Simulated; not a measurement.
# CH4ClGa (SMILES [CH3][GaH][Cl]) at B3LYP/6-31G(d) (spherical functions)

Aim: the vertical ionisation energy of CH4ClGa at B3LYP/6-31G* (spherical functions), from 2 runs. 

The results are computed with an electronic-structure code.

62 further runs of the same task are left out: 62 set aside as unsound or not needed. Runs told in other sessions of the task aren't counted.

**1. Starting point**

CH4ClGa has 7 atoms, charge 0, and is taken as a singlet. As SMILES, `[CH3][GaH][Cl]`. The coordinates come from a PBE0-D4/def2-TZVP relaxation.

Bond lengths: C1–Ga2 1.952 Å, Ga2–Cl3 2.160 Å, C1–H4 1.093 Å, C1–H5 1.089 Å, C1–H6 1.093 Å, Ga2–H7 1.560 Å. Angles: C1–Ga2–Cl3 116.2°, C1–Ga2–H7 130.1°, Cl3–Ga2–H7 113.7°, Ga2–C1–H4 110.2°, Ga2–C1–H5 110.9°, Ga2–C1–H6 109.9°, H4–C1–H5 109.3°, H4–C1–H6 107.4°, H5–C1–H6 109.1°.

**2. The energy at B3LYP/6-31G(d) (spherical functions)**

Input file input.yaml:

```yaml
crystal:
  periodic: [false, false, false]
  atoms:
    - {symbol: C, position_ang: [-0.730500, 0.588300, -0.200700]}
    - {symbol: Ga, position_ang: [0.846300, -0.538100, 0.035700]}
    - {symbol: Cl, position_ang: [0.865000, -1.794800, 1.792800]}
    - {symbol: H, position_ang: [-0.435900, 1.637200, -0.283800]}
    - {symbol: H, position_ang: [-1.418300, 0.473600, 0.636300]}
    - {symbol: H, position_ang: [-1.245900, 0.318700, -1.126000]}
    - {symbol: H, position_ang: [2.119300, -0.684800, -0.854300]}
basis:
  gaussian:
    orbitals: 6-31G_st_-spherical.json
magnetization:
  spin_polarized: false
  initial_magnetization: 0
hamiltonian:
  xc: {name: B3LYP}
output: {orbitals: {seedname: orbitals}}
accuracy: high
```

The basis set 6-31G* is read from a file made from the Basis Set Exchange's data (not shown).

Launch:

```bash
$ dft run input.yaml --threads 1 --pin off --max-ram 3480MiB --events-out events.jsonl --progress --plain --runs-dir runs
```

Standard output:

```text
Warning: RAYON_NUM_THREADS=1 ignored (pool sized by the plan → 1); use --threads N
Functional definition: B3LYP
  name "B3LYP"
  parameter a0 = 0.2
  parameter ax = 0.72
  parameter ac = 0.81
  exchange = (1 - a0 - ax)*slater_x + ax*b88_x + a0*exact_x
  correlation = (1 - ac)*vwn_rpa_c + ac*lyp_c
1557 factors; integrals over basis functions are off by at most 4.8e-9 eV
mean field evaluation 1: about -65992.6217 eV, gradient 4.9e1 eV
mean field evaluation 2: about -65988.5601 eV, gradient 6.2e1 eV
mean field evaluation 4: about -65997.9651 eV, gradient 1.8e0 eV
mean field evaluation 8: about -65998.0593 eV, gradient 1.7e-1 eV
mean field evaluation 16: about -65998.0594 eV, gradient 2.7e-5 eV
mean field -65998.05944166 eV, -2425.3839493898 hartree, gradient 2.8e-8 eV, S^2 0.000000; 0 other end points of the search recorded, 0 dependent functions left out
reference -65998.05948214 eV, -2425.3839508773 hartree; 29, 29 occupied and 43, 43 virtual orbitals, 1557 factors
Total energy: -65998.05948214 eV, -2425.3839508773 hartree
```

It took 3.6 s on 1 thread of Intel Xeon 6975P-C (Granite Rapids), shared host; peak memory 0.25 GiB.

**3. The doublet cation at the same level**

Input file in.yaml:

```yaml
crystal:
  periodic: [false, false, false]
  atoms:
    - symbol: C
      position_ang: [-0.730500, 0.588300, -0.200700]
    - symbol: Ga
      position_ang: [0.846300, -0.538100, 0.035700]
    - symbol: Cl
      position_ang: [0.865000, -1.794800, 1.792800]
    - symbol: H
      position_ang: [-0.435900, 1.637200, -0.283800]
    - symbol: H
      position_ang: [-1.418300, 0.473600, 0.636300]
    - symbol: H
      position_ang: [-1.245900, 0.318700, -1.126000]
    - symbol: H
      position_ang: [2.119300, -0.684800, -0.854300]
basis:
  gaussian:
    orbitals: 6-31G_st_-spherical.json
total_charge: 1
magnetization:
  spin_polarized: true
  initial_magnetization: 1
hamiltonian:
  xc: {name: B3LYP}
accuracy: high
output:
  orbitals: {seedname: orbitals}
```

The basis set 6-31G* is read from a file made from the Basis Set Exchange's data (not shown).

Launch:

```bash
$ dft run in.yaml --threads 1 --pin off --max-ram 3480MiB --events-out events.jsonl --progress --plain --runs-dir runs
```

Standard output:

```text
Warning: RAYON_NUM_THREADS=1 ignored (pool sized by the plan → 1); use --threads N
[... 7 set-up lines as earlier in the session ...]
1557 factors; integrals over basis functions are off by at most 4.7e-9 eV
mean field evaluation 1: about -65975.6403 eV, gradient 4.8e1 eV
mean field evaluation 2: about -65954.0723 eV, gradient 7.2e1 eV
mean field evaluation 4: about -65987.3903 eV, gradient 7.5e0 eV
mean field evaluation 8: about -65987.8679 eV, gradient 6.3e-1 eV
mean field evaluation 16: about -65987.8739 eV, gradient 1.4e-3 eV
mean field evaluation 32: about -65987.8739 eV, gradient 1.5e-7 eV
mean field -65987.87386781 eV, -2425.0096364546 hartree, gradient 7.4e-8 eV, S^2 0.757917; 2 other end points of the search recorded, 0 dependent functions left out
reference -65987.87390722 eV, -2425.0096379029 hartree; 29, 28 occupied and 43, 44 virtual orbitals, 1557 factors
Total energy: -65987.87390722 eV, -2425.0096379029 hartree
```

Run time: 7.5 s. Hardware: 1 thread of Intel Xeon 6975P-C (Granite Rapids), shared host; peak memory 0.36 GiB.

**4. Outcome**

Level: B3LYP/6-31G* (spherical functions).

```
                                          quantity           value
                     singlet CH4ClGa: total energy  -2425.38395 Eh
                      singlet CH4ClGa: HOMO energy        -7.78 eV
                      singlet CH4ClGa: LUMO energy        -1.58 eV
                    singlet CH4ClGa: HOMO–LUMO gap         6.20 eV
                      doublet cation: total energy  -2425.00964 Eh
doublet cation: HOMO energy (highest over α and β)       -14.81 eV
 doublet cation: LUMO energy (lowest over α and β)       -12.58 eV
                              doublet cation: ⟨S²⟩           0.758
vertical ionisation energy (to the doublet cation)       10.186 eV
```

The vertical ionisation energy comes to 10.19 eV (235 kcal/mol). −ε(HOMO) before ionisation, 7.78 eV, is 2.40 eV below this ionisation energy.
